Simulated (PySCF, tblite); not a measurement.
# C₅H₆BN: geometry, infrared bands and NMR shifts

What infrared bands and NMR shifts should C₅H₆BN (`C#CB(C#N)CC`) show?

Computed with tblite 0.8.0 and PySCF 2.14.0, with density-fitted response routines of our own, on a single molecule in the gas phase. Atoms count from 0, in the outputs and in this text.

### Step 1. The starting structure

13 atoms, charge 0, multiplicity 1; geometry from: force field or distance geometry start.

Bonds of the start (Å): C0–C1 1.22, C1–B2 1.52, B2–C3 1.55, C3–N4 1.14, B2–C5 1.61, C5–C6 1.52, C0–H7 1.05, C5–H8 1.10, C5–H9 1.12, C6–H10 1.11, C6–H11 1.11, C6–H12 1.12.

### Step 2. Geometry optimisation with GFN2-xTB

The job: settings as JSON, then the geometry in Å.

```
{"job": {"kind": "relax", "xc": "GFN2-xTB", "basis": "xTB"}, "charge": 0, "multiplicity": 1}
C      2.502500    -0.815500     1.120200
C      1.630400    -0.165800     0.561100
B      0.548600     0.642900    -0.126300
C      0.934000     1.699400    -1.191000
N      1.231300     2.477900    -1.968600
C     -0.996700     0.467200     0.288000
C     -1.495800    -0.933800    -0.027700
H      3.253800    -1.372100     1.608500
H     -1.609900     1.204500    -0.254600
H     -1.096400     0.661900     1.383800
H     -0.922500    -1.698600     0.544200
H     -1.413400    -1.150200    -1.110100
H     -2.570300    -1.017200     0.276200
```

Command:

```bash
OMP_NUM_THREADS=1 python probes_run.py task.json out
```

This one command runs all jobs of the session in turn.

The program printed:

```text
step      E/eV     max force
  0    -483.88786    1.737
  1    -483.85682    3.491
  2    -483.96057    0.472
  3    -483.96966    0.774
  4    -483.97495    0.951
  5    -483.98120    0.148
  6    -483.98189    0.105
  7    -483.98312    0.061
  8    -483.98335    0.044
  9    -483.98356    0.038
 10    -483.98367    0.039
 11    -483.98383    0.042
 12    -483.98398    0.040
 13    -483.98411    0.027
 14    -483.98419    0.020
 15    -483.98426    0.023
 16    -483.98434    0.033
 17    -483.98446    0.034
 18    -483.98461    0.042
 19    -483.98477    0.039
 20    -483.98495    0.037
 21    -483.98518    0.043
 22    -483.98543    0.039
 23    -483.98565    0.033
 24    -483.98579    0.027
 25    -483.98592    0.029
 26    -483.98605    0.036
 27    -483.98614    0.026
 28    -483.98619    0.012
 29    -483.98621    0.011
 30    -483.98623    0.017
 31    -483.98627    0.025
 32    -483.98632    0.027
 33    -483.98638    0.022
 34    -483.98644    0.023
 35    -483.98654    0.027
 36    -483.98668    0.046
 37    -483.98691    0.060
 38    -483.98721    0.052
 39    -483.98757    0.053
 40    -483.98804    0.064
 41    -483.98874    0.088
 42    -483.98973    0.129
 43    -483.99078    0.115
 44    -483.99160    0.074
 45    -483.99183    0.148
 46    -483.99256    0.058
 47    -483.99321    0.069
 48    -483.99445    0.144
 49    -483.99573    0.162
 50    -483.99693    0.146
 51    -483.99792    0.090
 52    -483.99852    0.163
 53    -483.99941    0.074
 54    -483.99996    0.062
 55    -484.00095    0.071
 56    -484.00165    0.088
 57    -484.00253    0.172
 58    -484.00333    0.085
 59    -484.00398    0.060
 60    -484.00449    0.061
 61    -484.00493    0.067
 62    -484.00557    0.090
 63    -484.00628    0.067
 64    -484.00697    0.069
 65    -484.00752    0.137
 66    -484.00800    0.066
 67    -484.00849    0.103
 68    -484.00941    0.108
 69    -484.01029    0.138
 70    -484.01199    0.100
 71    -484.01344    0.110
 72    -484.01461    0.130
 73    -484.01575    0.121
 74    -484.01662    0.206
 75    -484.01754    0.093
 76    -484.01831    0.069
 77    -484.01887    0.081
 78    -484.01978    0.091
 79    -484.02077    0.077
 80    -484.02167    0.072
 81    -484.02213    0.095
 82    -484.02264    0.057
 83    -484.02294    0.044
 84    -484.02331    0.044
 85    -484.02346    0.052
 86    -484.02372    0.087
 87    -484.02403    0.113
 88    -484.02468    0.170
 89    -484.02564    0.228
 90    -484.02587    0.256
 91    -484.02766    0.068
 92    -484.02815    0.046
 93    -484.02847    0.040
 94    -484.02858    0.033
 95    -484.02874    0.023
 96    -484.02882    0.037
 97    -484.02889    0.021
 98    -484.02895    0.036
 99    -484.02900    0.012
100    -484.02903    0.013
101    -484.02905    0.016
102    -484.02910    0.021
103    -484.02917    0.028
104    -484.02925    0.021
105    -484.02929    0.034
106    -484.02933    0.016
107    -484.02935    0.024
108    -484.02938    0.016
109    -484.02943    0.021
110    -484.02957    0.032
111    -484.02975    0.031
112    -484.02987    0.030
113    -484.02992    0.020
114    -484.02996    0.016
115    -484.03000    0.018
116    -484.03003    0.010
```

Relaxation path: (not every step is listed) (the energy doesn't fall at every step)

| step | energy from step 0 (eV) | largest force (eV/Å) |
| --- | --- | --- |
| 0 | 0.0000 | 1.7372 |
| 1 | 0.0310 | 3.4913 |
| 2 | -0.0727 | 0.4721 |
| 3 | -0.0818 | 0.7744 |
| 4 | -0.0871 | 0.9509 |
| 5 | -0.0933 | 0.1483 |
| 6 | -0.0940 | 0.1046 |
| 7 | -0.0953 | 0.0607 |
| 8 | -0.0955 | 0.0436 |
| 18 | -0.0967 | 0.0417 |
| 28 | -0.0983 | 0.0124 |
| 38 | -0.0994 | 0.0522 |
| 48 | -0.1066 | 0.1439 |
| 58 | -0.1155 | 0.0855 |
| 68 | -0.1216 | 0.1083 |
| 78 | -0.1319 | 0.0912 |
| 88 | -0.1368 | 0.1698 |
| 98 | -0.1411 | 0.0364 |
| 108 | -0.1415 | 0.0158 |
| 111 | -0.1419 | 0.0306 |
| 112 | -0.1420 | 0.0302 |
| 113 | -0.1421 | 0.0204 |
| 114 | -0.1421 | 0.0158 |
| 115 | -0.1421 | 0.0177 |
| 116 | -0.1422 | 0.0103 |

Close pairs (by a distance rule), those that changed most:

| bond | before (Å) | after (Å) | change (Å) |
| --- | --- | --- | --- |
| B2–C5 | 1.609 | 1.578 | -0.032 |
| C6–H12 | 1.120 | 1.088 | -0.031 |
| C6–H10 | 1.114 | 1.088 | -0.026 |
| B2–C3 | 1.549 | 1.525 | -0.024 |
| C5–H9 | 1.117 | 1.096 | -0.021 |
| C6–H11 | 1.107 | 1.088 | -0.019 |
| C0–C1 | 1.223 | 1.206 | -0.017 |
| C1–B2 | 1.516 | 1.501 | -0.015 |

The next job starts from the end point, and lists it.

### Step 3. Vibrational analysis with GFN2-xTB

The job: settings as JSON, then the geometry in Å.

```
{"job": {"kind": "ir", "xc": "GFN2-xTB", "basis": "xTB"}, "charge": 0, "multiplicity": 1}
C      2.395596    -1.078877     0.642125
C      1.561967    -0.286531     0.278442
B      0.529798     0.703879    -0.175460
C      1.015339     2.049976    -0.701598
N      1.371505     3.066621    -1.100049
C     -1.021389     0.418966    -0.130732
C     -1.434028    -0.954463     0.398461
H      3.122170    -1.769980     0.960146
H     -1.433996     0.555403    -1.136899
H     -1.503460     1.196135     0.473900
H     -1.088495    -1.091052     1.420589
H     -1.002604    -1.745105    -0.211396
H     -2.516792    -1.064486     0.386151
```

The program printed:

```text
mode    cm-1     km/mol
  1      39.1      3.46
  2      95.1      1.53
  3     117.3      3.36
  4     133.7      2.36
  5     217.6      0.01
  6     274.8     10.03
  7     284.6      3.34
  8     411.5      0.43
  9     462.4      0.59
 10     481.1      1.83
 11     606.2      3.95
 12     662.9     21.25
 13     672.8     16.95
 14     719.7     96.18
 15     962.1      8.20
 16     999.6     30.25
 17    1037.4     20.25
 18    1113.2     31.73
 19    1164.5    110.44
 20    1221.9      2.02
 21    1304.0      7.31
 22    1419.5      1.16
 23    1444.3     17.49
 24    1506.5      3.11
 25    1506.7      3.12
 26    2189.9     68.22
 27    2341.8     32.74
 28    2918.4     25.26
 29    2946.5     21.37
 30    3024.6     46.94
 31    3035.5     41.96
 32    3042.1     24.03
 33    3363.4      0.01
```

The strongest bands and the atoms that carry them (share of the mass-weighted mode):

| cm⁻¹ | km/mol | atoms |
| --- | --- | --- |
| 720 | 96.2 | H7 42 %, B2 16 % |
| 1000 | 30.2 | H12 35 %, C6 20 %, B2 13 % |
| 1113 | 31.7 | C5 26 %, B2 26 %, C6 20 % |
| 1164 | 110.4 | B2 69 % |
| 2190 | 68.2 | C1 57 %, C0 33 % |
| 2342 | 32.7 | C3 58 %, N4 41 % |
| 3025 | 46.9 | H12 87 % |
| 3036 | 42.0 | H11 58 %, H10 33 % |

### Step 4. NMR shieldings: PBE0/pcSseg-1

Same as in step 3 but for these lines:

```diff
@@ -1,2 +1,2 @@
-{"job": {"kind": "ir", "xc": "GFN2-xTB", "basis": "xTB"}, "charge": 0, "multiplicity": 1}
+{"job": {"kind": "nmr", "xc": "PBE0", "basis": "pcSseg-1"}, "charge": 0, "multiplicity": 1}
 C      2.395596    -1.078877     0.642125
```

With the program's defaults for keys left out, this is: GIAO PBE0/pcSseg-1 NMR shielding, non-relativistic, gas phase.

The program printed:

```text
coarse grid: 11304 points
cycle   1  E = -273.2089012132  dE =  7.502e-01  |g| = 4.726e-01  |ddm| = 3.253e+00
cycle   2  E = -273.1443029588  dE =  6.460e-02  |g| = 7.260e-01  |ddm| = 9.559e-01
cycle   3  E = -273.2594549912  dE = -1.152e-01  |g| = 1.966e-01  |ddm| = 5.152e-01
cycle   4  E = -273.2675703714  dE = -8.115e-03  |g| = 5.146e-02  |ddm| = 1.409e-01
cycle   5  E = -273.2679561623  dE = -3.858e-04  |g| = 2.993e-02  |ddm| = 4.524e-02
cycle   6  E = -273.2681711058  dE = -2.149e-04  |g| = 7.146e-03  |ddm| = 2.248e-02
cycle   7  E = -273.2681850365  dE = -1.393e-05  |g| = 9.720e-04  |ddm| = 6.052e-03
cycle   8  E = -273.2681852620  dE = -2.255e-07  |g| = 2.802e-04  |ddm| = 9.186e-04
final grid: 110472 points
cycle   9  E = -273.3079336866  dE = -3.020e-05  |g| = 6.308e-03  |ddm| = 2.679e-02
cycle  10  E = -273.3079315318  dE =  2.155e-06  |g| = 7.101e-03  |ddm| = 1.078e-02
cycle  11  E = -273.3079431797  dE = -1.165e-05  |g| = 1.696e-03  |ddm| = 5.609e-03
cycle  12  E = -273.3079437774  dE = -5.977e-07  |g| = 4.843e-04  |ddm| = 1.153e-03
cycle  13  E = -273.3079438265  dE = -4.911e-08  |g| = 1.217e-04  |ddm| = 3.609e-04
cycle  14  E = -273.3079438285  dE = -1.991e-09  |g| = 8.231e-05  |ddm| = 1.220e-04
cycle  15  E = -273.3079438303  dE = -1.793e-09  |g| = 9.613e-06  |ddm| = 5.778e-05
cycle  16  E = -273.3079438304  dE = -2.194e-11  |g| = 3.257e-06  |ddm| = 9.681e-06
converged SCF energy = -273.3079438304

GIAO shielding tensors (ppm)
atom      isotropic    diamagn.    paramagn.     s11        s22        s33       span
  0 C       50.722     260.211    -209.488      0.789     16.018    135.360    134.570
  1 C       89.712     255.854    -166.142    -12.627     -6.742    288.504    301.132
  2 B       45.562     190.771    -145.209    -39.835     54.157    122.364    162.199
  3 C       56.354     259.487    -203.133    -63.147    -60.631    292.842    355.989
  4 N     -113.418     336.612    -450.030   -291.009   -231.371    182.128    473.137
  5 C      157.019     252.336     -95.317    120.215    171.062    179.781     59.566
  6 C      174.721     246.298     -71.577    167.046    172.931    184.186     17.140
  7 H       27.010      32.610      -5.600     24.446     25.124     31.460      7.014
  8 H       30.159      30.143       0.016     25.277     30.026     35.174      9.898
  9 H       30.178      29.881       0.298     25.297     30.014     35.224      9.926
 10 H       30.314      30.116       0.199     26.602     28.668     35.673      9.072
 11 H       30.317      30.270       0.047     26.591     28.693     35.666      9.075
 12 H       30.514      28.453       2.060     25.388     28.479     37.674     12.286
```

Run time: 65 s. Hardware: 1 thread of Intel Xeon at 2.50GHz, shared host; peak memory 0.71 GiB.

Shifts follow as δ = σ(reference) − σ, with reference shieldings (ppm) from runs at the same level and on the same kind of geometry: 1H TMS 31.72, 13C TMS 186.9, 15N NH3 267.7, 11B BF3·OEt2 100.1. The references are single molecules in the gas phase, so shifts against H2O, NH3, PH3, H3PO4 or CFCl3 are not on the usual liquid scales and can be off by tens of ppm. Atoms listed in one row are averaged.

| atoms | environment | σ (ppm) | δ (ppm) | δ scaled to CDCl3 |
| --- | --- | --- | --- | --- |
| C0 | terminal alkyne carbon | 50.7 | 136.2 | 131.0 |
| C3 | nitrile carbon | 56.4 | 130.6 | 125.5 |
| C1 | alkyne carbon | 89.7 | 97.2 | 93.0 |
| C5 | sp3 CH2 bonded to B | 157.0 | 29.9 | 27.3 |
| C6 | methyl carbon | 174.7 | 12.2 | 10.0 |
| H7 | hydrogen on a terminal alkyne carbon | 27.01 | 4.71 | 4.54 |
| H8, H9 | hydrogen on an sp3 CH2 bonded to B | 30.17 | 1.55 | 1.57 |
| H10, H11, H12 | hydrogen on a methyl carbon | 30.38 | 1.34 | 1.36 |
| B2 | boron bonded to 3 C | 45.6 | 54.5 | – |
| N4 | nitrile nitrogen | -113.4 | 381.1 | – |

The scaled column applies a straight-line fit of computed shieldings to shifts measured in CDCl3 (root-mean-square error 0.16 ppm for H, 1.9 ppm for C).

The run also stored atomic charges by several schemes (e):

| atoms | Mulliken | IAO | Hirshfeld | ESP fit |
| --- | --- | --- | --- | --- |
| C0 | -0.18 | -0.14 | -0.04 | -0.32 |
| C1 | -0.08 | -0.12 | -0.10 | -0.13 |
| B2 | 0.62 | 0.23 | 0.22 | 0.39 |
| C3 | -0.09 | 0.04 | 0.01 | 0.12 |
| N4 | -0.22 | -0.19 | -0.19 | -0.36 |
| C5 | -0.52 | -0.39 | -0.13 | -0.03 |
| C6 | -0.26 | -0.41 | -0.12 | -0.15 |

Mayer bond orders: C0–C1 2.49, C1–B2 1.04, B2–C3 0.92, C3–N4 2.88, B2–C5 0.99, C5–C6 1.07.

Orbitals, density, ELF and potential are computed afterwards from the orbital file.

Frontier orbitals at PBE0/pcSseg-1, with the share of their density that lies nearest to each atom:

| orbital | energy (eV) | lies on |
| --- | --- | --- |
| HOMO | -8.68 | C0, C1 about 38 % each; C5 7 % |
| LUMO | -2.99 | B2 42 %; C0 18 %; N4 14 % |

ELF in a plane through or near 9 of the atoms.

Values, 10 rows by 14 columns:
```
0.00 0.00 0.00 0.00 0.00 0.00 0.00 0.00 0.00 0.00 0.00 0.00 0.00 0.00
0.00 0.00 0.02 0.49 0.72 0.40 0.04 0.00 0.00 0.00 0.00 0.00 0.00 0.00
0.00 0.00 0.36 0.90 0.43 0.73 0.40 0.01 0.00 0.00 0.00 0.00 0.00 0.00
0.00 0.00 0.12 0.44 0.77 0.75 0.67 0.04 0.24 0.13 0.02 0.00 0.00 0.00
0.00 0.00 0.00 0.01 0.18 0.60 0.70 0.91 0.59 0.38 0.03 0.04 0.00 0.00
0.00 0.00 0.09 0.41 0.62 0.61 0.86 0.36 0.83 0.43 0.99 1.00 0.17 0.00
0.00 0.00 0.24 0.68 0.22 0.88 0.64 0.02 0.50 0.50 0.55 0.78 0.01 0.00
0.00 0.00 0.56 1.00 0.96 0.60 0.40 0.00 0.02 0.03 0.01 0.00 0.00 0.00
0.00 0.00 0.02 0.63 0.34 0.02 0.00 0.00 0.00 0.00 0.00 0.00 0.00 0.00
0.00 0.00 0.00 0.00 0.00 0.00 0.00 0.00 0.00 0.00 0.00 0.00 0.00 0.00
```
The map spans 10.6 Å across and 11.0 Å up, centred on the molecule. Atoms in the plane (x, y in Å): C0 (-2.1, -1.7), C1 (-1.4, -0.7), B2 (-0.7, 0.6), C3 (-1.5, 1.9), N4 (-2.1, 2.9), C5 (0.9, 0.7), C6 (1.6, -0.7), H7 (-2.6, -2.6), H12 (2.7, -0.5).

On the surface of density 0.002 e/bohr³ the electrostatic potential runs from -1.67 V near N4 to 1.87 V near H7.

### Step 5. Results

| quantity | value |
| --- | --- |
| strongest single infrared mode (GFN2-xTB) | 1164 cm⁻¹, 110 km/mol |
| zero-point energy (GFN2-xTB) | 59.6 kcal/mol |
| 13C shifts against TMS (PBE0/pcSseg-1) | 136.2, 130.6, 97.2, 29.9, 12.2 ppm |
| 1H shifts against TMS (PBE0/pcSseg-1, means over atoms taken as alike) | 4.71, 1.55, 1.34 ppm |
| 11B shifts against BF3·OEt2 (PBE0/pcSseg-1) | 54.5 ppm |
| 15N shifts against NH3 (PBE0/pcSseg-1) | 381.1 ppm |
| surface potential, least and greatest | -1.67 V and 1.87 V |

In words: Relaxing lowered the energy by 0.142 eV in 116 steps; the close pair that moved most is B2–C5, from 1.609 to 1.578 Å. All 33 modes are real, so the xTB geometry is a minimum. The strongest single mode, at 1164 cm⁻¹, moves mainly B2. Unscaled tight-binding wavenumbers are off by several per cent, some by more. Its intensities can rank the bands wrongly. At PBE0/pcSseg-1: The widest tensor belongs to N4: span 473 ppm, with a paramagnetic part of -450 ppm. By nearest atom (PBE0/pcSseg-1), the HOMO sits on C0, C1 about 38 % each; C5 7 % and the LUMO on B2 42 %; C0 18 %.
